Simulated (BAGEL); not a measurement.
**CH3BFN (SMILES [H]/N=C(\B)F): HF/STO-3G (density fitting with qzvpp-jkfit)**

Aim: the vertical singlet–triplet gap of CH3BFN at HF/STO-3G (density fitting with qzvpp-jkfit), from 2 runs. 

The results are computed with BAGEL 1.2.2.

## Step 1: The molecule

The species is CH3BFN (7 atoms), meant as a singlet with charge 0. SMILES: `[H]/N=C(\B)F`. The coordinates come from a PBE0-D4/def2-TZVP relaxation.

Bond lengths: B1–C2 1.561 Å, C2–N3 1.256 Å, C2–F4 1.341 Å, B1–H5 1.191 Å, B1–H6 1.192 Å, N3–H7 1.018 Å. Angles: B1–C2–N3 126.3°, B1–C2–F4 116.4°, N3–C2–F4 117.0°, C2–B1–H5 119.8°, C2–B1–H6 118.6°, C2–N3–H7 110.2°, H5–B1–H6 121.5°.

## Step 2: The energy at HF/STO-3G (density fitting with qzvpp-jkfit)

hf.json reads:

```json
{ "bagel": [

{
  "title": "molecule",
  "basis": "sto-3g",
  "df_basis": "qzvpp-jkfit",
  "angstrom": true,
  "geometry": [
    { "atom": "B", "xyz": [      -0.350500,       0.865300,      -0.251700 ] },
    { "atom": "C", "xyz": [       0.571400,      -0.355700,       0.056300 ] },
    { "atom": "N", "xyz": [       0.197700,      -1.487600,       0.452000 ] },
    { "atom": "F", "xyz": [       1.864300,      -0.223700,      -0.274300 ] },
    { "atom": "H", "xyz": [      -0.170600,       1.508700,      -1.237600 ] },
    { "atom": "H", "xyz": [      -1.272000,       1.080800,       0.473100 ] },
    { "atom": "H", "xyz": [      -0.779100,      -1.455800,       0.736500 ] }
  ]
},

{ "title": "hf" },

{ "title": "print", "file": "orbitals.molden", "orbitals": true }

]}
```

The run is started by

```sh
$ BAGEL_NUM_THREADS=1 BAGEL hf.json > hf.out
```

Output:

```text
* using 1 threads per process

  ===============================================================
  ===============================================================

  *** Geometry ***

  { "atom" : "B", "xyz" : [     -0.662349,      1.635180,     -0.475644 ] },
  { "atom" : "C", "xyz" : [      1.079790,     -0.672176,      0.106392 ] },
  { "atom" : "N", "xyz" : [      0.373599,     -2.811157,      0.854156 ] },
  { "atom" : "F", "xyz" : [      3.523016,     -0.422732,     -0.518352 ] },
  { "atom" : "H", "xyz" : [     -0.322387,      2.851030,     -2.338725 ] },
  { "atom" : "H", "xyz" : [     -2.403732,      2.042416,      0.894029 ] },
  { "atom" : "H", "xyz" : [     -1.472286,     -2.751063,      1.391783 ] },

  Number of auxiliary basis functions:      358

  Since a DF basis is specified, we compute 2- and 3-index integrals:
    o Being stored without compression. Storage requirement is 0.002 GB

  Number of basis functions:       23
  Number of electrons      :       30

    * METHOD: MOLECULE                             0.08

  *** RHF ***

  === Nuclear Repulsion ===
   102.2383708362

      * DIIS with orbital gradients will be used.

  === RHF iteration (sto-3g) ===
      0       -215.09786575          0.02877075           0.01
      1       -215.20198791          0.01438549           0.01
      2       -215.22862214          0.00239598           0.01
      3       -215.23031389          0.00084658           0.01
      4       -215.23058101          0.00029560           0.01
      5       -215.23062456          0.00006192           0.01
      6       -215.23062613          0.00002128           0.01
      7       -215.23062629          0.00000688           0.01
      8       -215.23062631          0.00000286           0.01
      9       -215.23062631          0.00000160           0.01
     10       -215.23062631          0.00000051           0.01
     11       -215.23062631          0.00000016           0.01
     12       -215.23062631          0.00000006           0.01
     13       -215.23062631          0.00000002           0.01
     14       -215.23062631          0.00000001           0.01
    * SCF iteration converged.

    * Permanent dipole moment:
           (    0.720810,    -0.616093,    -0.011603) a.u.

    * METHOD: HF                                   0.17

    * METHOD: PRINT                                0.00

  ===============================================================
```

Run time: 0.38 s. Hardware: 1 thread of Arm Neoverse V1, shared host.

## Step 3: The triplet, same level

job.json reads:

```json
{ "bagel" : [

{
  "title" : "molecule",
  "basis" : "sto-3g",
  "df_basis" : "qzvpp-jkfit",
  "angstrom" : true,
  "geometry" : [
    { "atom" : "B", "xyz" : [   -0.350500,    0.865300,   -0.251700 ] },
    { "atom" : "C", "xyz" : [    0.571400,   -0.355700,    0.056300 ] },
    { "atom" : "N", "xyz" : [    0.197700,   -1.487600,    0.452000 ] },
    { "atom" : "F", "xyz" : [    1.864300,   -0.223700,   -0.274300 ] },
    { "atom" : "H", "xyz" : [   -0.170600,    1.508700,   -1.237600 ] },
    { "atom" : "H", "xyz" : [   -1.272000,    1.080800,    0.473100 ] },
    { "atom" : "H", "xyz" : [   -0.779100,   -1.455800,    0.736500 ] }
  ]
},
{
  "title" : "uhf",
  "nopen" : 2
},
{
  "title" : "print",
  "file" : "orbitals.molden",
  "orbitals" : true
}

]}
```

The run is started by

```sh
$ BAGEL_NUM_THREADS=1 BAGEL job.json > job.out
```

Output:

```text
* using 1 threads per process

  ===============================================================
  ===============================================================

  *** Geometry ***

  { "atom" : "B", "xyz" : [     -0.662349,      1.635180,     -0.475644 ] },
  { "atom" : "C", "xyz" : [      1.079790,     -0.672176,      0.106392 ] },
  { "atom" : "N", "xyz" : [      0.373599,     -2.811157,      0.854156 ] },
  { "atom" : "F", "xyz" : [      3.523016,     -0.422732,     -0.518352 ] },
  { "atom" : "H", "xyz" : [     -0.322387,      2.851030,     -2.338725 ] },
  { "atom" : "H", "xyz" : [     -2.403732,      2.042416,      0.894029 ] },
  { "atom" : "H", "xyz" : [     -1.472286,     -2.751063,      1.391783 ] },

  Number of auxiliary basis functions:      358

  Since a DF basis is specified, we compute 2- and 3-index integrals:
    o Being stored without compression. Storage requirement is 0.002 GB

  Number of basis functions:       23
  Number of electrons      :       30

    * METHOD: MOLECULE                             0.08

  *** Open-shell HF ***

  === Nuclear Repulsion ===
   102.2383708362

      * DIIS with orbital gradients will be used.

  === UHF iteration (sto-3g) ===
      0       -214.98014676          0.04513029           0.01
      1       -215.07166202          0.02171425           0.01
      2       -215.09363175          0.01002295           0.01
      3       -215.10154018          0.00521338           0.01
      4       -215.10828593          0.00285160           0.01
      5       -215.11055603          0.00159447           0.01
      6       -215.11170278          0.00101948           0.01
      7       -215.11224013          0.00078884           0.01
      8       -215.11284271          0.00050749           0.01
      9       -215.11301403          0.00037967           0.01
     10       -215.11311491          0.00029956           0.01
     11       -215.11315414          0.00027335           0.01
     12       -215.11322752          0.00024615           0.01
     13       -215.11327461          0.00021547           0.01
     14       -215.11338888          0.00014921           0.01
     15       -215.11344563          0.00007445           0.01
     16       -215.11345701          0.00004570           0.01
     17       -215.11345968          0.00001985           0.01
     18       -215.11346002          0.00001450           0.01
     19       -215.11346006          0.00000336           0.01
     20       -215.11346006          0.00000161           0.01
     21       -215.11346006          0.00000083           0.01
     22       -215.11346006          0.00000048           0.01
     23       -215.11346006          0.00000026           0.01
     24       -215.11346006          0.00000018           0.01
     25       -215.11346006          0.00000015           0.01
     26       -215.11346006          0.00000009           0.01
     27       -215.11346006          0.00000007           0.01
     28       -215.11346006          0.00000005           0.01
     29       -215.11346006          0.00000003           0.01
     30       -215.11346006          0.00000002           0.01
     31       -215.11346006          0.00000001           0.01
     32       -215.11346006          0.00000001           0.01
    * SCF iteration converged.

    * S^2 (UHF) is 2.0096

    * Permanent dipole moment:
           (    0.282933,     0.537312,    -0.501905) a.u.

    * METHOD: UHF                                  0.43

    * METHOD: PRINT                                0.00

  ===============================================================
```

Wall time 0.64 s (1 thread of Arm Neoverse V1, shared host).

## Step 4: Outcome

Level: HF/STO-3G (density fitting with qzvpp-jkfit).

| quantity | value |
| --- | --- |
| singlet: total energy | -215.23063 Eh |
| singlet: dipole moment | 2.41 D |
| singlet: HOMO energy | -9.48 eV |
| singlet: LUMO energy | 4.73 eV |
| singlet: HOMO–LUMO gap | 14.21 eV |
| triplet: total energy | -215.11346 Eh |
| triplet: dipole moment | 2.00 D |
| triplet: ⟨S²⟩ | 2.010 |
| vertical energy of the triplet above the singlet | 3.188 eV |

At this shape the triplet lies 3.19 eV (308 kJ/mol) above the singlet. In a minimal basis such a difference can be off by several eV, whatever the method.
